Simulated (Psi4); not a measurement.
**AgCl (silver chloride) at BLYP/def2-TZVPP (core potential)**

What is the vertical singlet–triplet gap of AgCl (silver chloride) at BLYP/def2-TZVPP (core potential)? 

Program for the calculation: Psi4 1.11.

2 further runs of the same task are left out: 2 that didn't finish.

### Step 1. Starting point

AgCl has 2 atoms, charge 0, and is taken as a singlet. SMILES: `[Cl][Ag]`. The shape is that of a PBE0-D4/def2-TZVP optimisation.

Bond lengths: Cl1–Ag2 2.286 Å.

### Step 2. Energy and forces at BLYP/def2-TZVPP (core potential)

agcl.xyz

```xyz
2
AgCl
Cl     0.987600    -0.377500     0.491000
Ag    -0.958100     0.317400    -0.487000
```

run_ase.py

```python
import numpy as np
from ase.calculators.psi4 import Psi4
from ase.io import read

atoms = read('agcl.xyz')
calc = Psi4(atoms=atoms, method='blyp', basis='def2-TZVPP', memory='1600MB', num_threads=1, charge=0, multiplicity=1, label='calc', reference='rks')
calc.psi4.set_options({'puream': True, 'e_convergence': 1e-09, 'd_convergence': 1e-08, 'scf_type': 'pk', 'dft_radial_points': 99, 'dft_spherical_points': 590})
atoms.calc = calc

forces = atoms.get_forces()
print(f'energy: {atoms.get_potential_energy():.6f} eV')
print('forces / eV A^-1')
print(np.round(forces, 5))
```

Launch:

```sh
$ python run_ase.py
```

calc.dat, cut to the lines that bear on the results:

```text
[...]
    !!!  WARNING: ECP capability is in beta. Please check occupations closely.  !!!
[...]
  Running in c1 symmetry.
[...]
  Nuclear repulsion =   74.774855593953035
[...]
  Multiplicity = 1
[...]
  Nalpha       = 18
  Nbeta        = 18
[...]
    Number of basis functions: 98
[...]
   @RKS iter   1:  -607.07422456534073   -2.34649e-01   5.52874e-03 DIIS/ADIIS
[...]
   @RKS iter  12:  -607.20146605437719   -1.47793e-12   9.44117e-09 DIIS
[...]
    Orbital Energies [Eh]
    ---------------------
    Doubly Occupied:
       1A   -100.675611     2A     -9.122872     3A     -6.951946
       4A     -6.944926     5A     -6.944926     6A     -3.605124
       7A     -2.237680     8A     -2.231589     9A     -2.231589
      10A     -0.682899    11A     -0.345651    12A     -0.318173
      13A     -0.318173    14A     -0.302314    15A     -0.302314
      16A     -0.250569    17A     -0.229851    18A     -0.229851
[...]
  @RKS Final Energy:  -607.20146605437719
   => Energetics <=
    Nuclear Repulsion Energy =             74.7748555939530348
    One-Electron Energy =               -1046.0913776519857947
    Two-Electron Energy =                 406.4736815725458428
    DFT Exchange-Correlation Energy =     -42.3586255688902895
    Empirical Dispersion Energy =           0.0000000000000000
    VV10 Nonlocal Energy =                  0.0000000000000000
    Total Energy =                       -607.2014660543771924
[...]
 Multipole Moments:
 ------------------------------------------------------------------------------------
     Multipole            Electronic (a.u.)      Nuclear  (a.u.)        Total (a.u.)
 ------------------------------------------------------------------------------------
 L = 1.  Multiply by 2.5417464519 to convert [e a0] to [Debye]
 Dipole X            :        -31.4476539           29.8808714           -1.5667825
 Dipole Y            :         11.2314204          -10.6718495            0.5595709
 Dipole Z            :        -15.8070645           15.0195262           -0.7875383
 Magnitude           :                                                    1.8406911
[...]
  -Total Gradient:
     Atom            X                  Y                   Z
    ------   -----------------  -----------------  -----------------
       1       -0.004479496693     0.001599836753    -0.002251604980
       2        0.004481874963    -0.001600686144     0.002252800411
[...]
```

On the terminal:

```text
energy: -16522.793487 eV
forces / eV A^-1
[[ 0.23034 -0.08227  0.11578]
 [-0.23047  0.08231 -0.11584]]
```

Run time: 14 s. Hardware: 1 thread of Intel Xeon Platinum 8375C at 2.90GHz (Ice Lake), shared host; peak memory 0.69 GiB.

### Step 3. The triplet

calc.in

```
memory 1600 MB

molecule {
  0 3
  Cl     1.86629352    -0.71337161     0.92785553
  Ag    -1.81054660     0.59979907    -0.92029662
  units bohr
  symmetry c1
  no_reorient
  no_com
}

set reference uks
set puream true
set e_convergence 1e-09
set d_convergence 1e-08
set scf_type pk
set dft_radial_points 99
set dft_spherical_points 590
set maxiter 100

energy_value, wavefunction = gradient('blyp/def2-TZVPP', return_wfn=True)
print_variables()
```

Launch:

```sh
$ psi4 calc.in calc.out -n 1
```

calc.out, cut to the lines that bear on the results:

```text
[...]
    !!!  WARNING: ECP capability is in beta. Please check occupations closely.  !!!
[...]
  Running in c1 symmetry.
[...]
  Nuclear repulsion =   74.774855657163940
[...]
  Multiplicity = 3
[...]
  Nalpha       = 19
  Nbeta        = 17
[...]
    Number of basis functions: 98
[...]
   @UKS iter   1:  -606.89710971576392   -5.09032e-02   7.13016e-03 ADIIS/DIIS
[...]
   @UKS iter  26:  -607.10115603610632   -6.13909e-12   5.23278e-09 DIIS
[...]
   @S^2 Observed:                2.001874056E+00
[...]
  @UKS Final Energy:  -607.10115603610632
   => Energetics <=
    Nuclear Repulsion Energy =             74.7748556571639398
    One-Electron Energy =               -1044.2864313557638525
    Two-Electron Energy =                 404.6733380495024903
    DFT Exchange-Correlation Energy =     -42.2629183870088880
    Empirical Dispersion Energy =           0.0000000000000000
    VV10 Nonlocal Energy =                  0.0000000000000000
    Total Energy =                       -607.1011560361063175
[...]
 Multipole Moments:
 ------------------------------------------------------------------------------------
     Multipole            Electronic (a.u.)      Nuclear  (a.u.)        Total (a.u.)
 ------------------------------------------------------------------------------------
 L = 1.  Multiply by 2.5417464519 to convert [e a0] to [Debye]
 Dipole X            :          2.6677000           -2.6733956           -0.0056956
 Dipole Y            :          0.7335555           -0.7311350            0.0024205
 Dipole Z            :          1.7139531           -1.7120918            0.0018614
 Magnitude           :                                                    0.0064624
[...]
  -Total Gradient:
     Atom            X                  Y                   Z
    ------   -----------------  -----------------  -----------------
       1       -0.023425208462     0.008366137640    -0.011774663265
       2        0.023428030176    -0.008367237787     0.011776006388
[...]
```

Wall time 23 s (1 thread of Intel Xeon Platinum 8375C at 2.90GHz (Ice Lake), shared host); peak memory 0.65 GiB.

### Step 4. Summary of results

At BLYP/def2-TZVPP (core potential):

| quantity | value |
| --- | --- |
| singlet: total energy | -607.20147 Eh |
| singlet: dipole moment | 4.68 D |
| singlet: HOMO energy | -6.25 eV |
| singlet: LUMO energy | -4.11 eV |
| singlet: HOMO–LUMO gap | 2.14 eV |
| singlet: largest force on an atom | 0.271 eV/Å |
| triplet: total energy | -607.10116 Eh |
| triplet: dipole moment | 0.02 D |
| triplet: HOMO energy (highest over α and β) | -4.40 eV |
| triplet: ⟨S²⟩ | 2.002 |
| triplet: largest force on an atom | 1.415 eV/Å |
| vertical energy of the triplet above the singlet | 2.730 eV |

**Reading.** At this shape the triplet lies 2.73 eV (263 kJ/mol) above the singlet. The largest force (singlet) is 0.27 eV/Å: the shape isn't a stationary point for this species at this level.
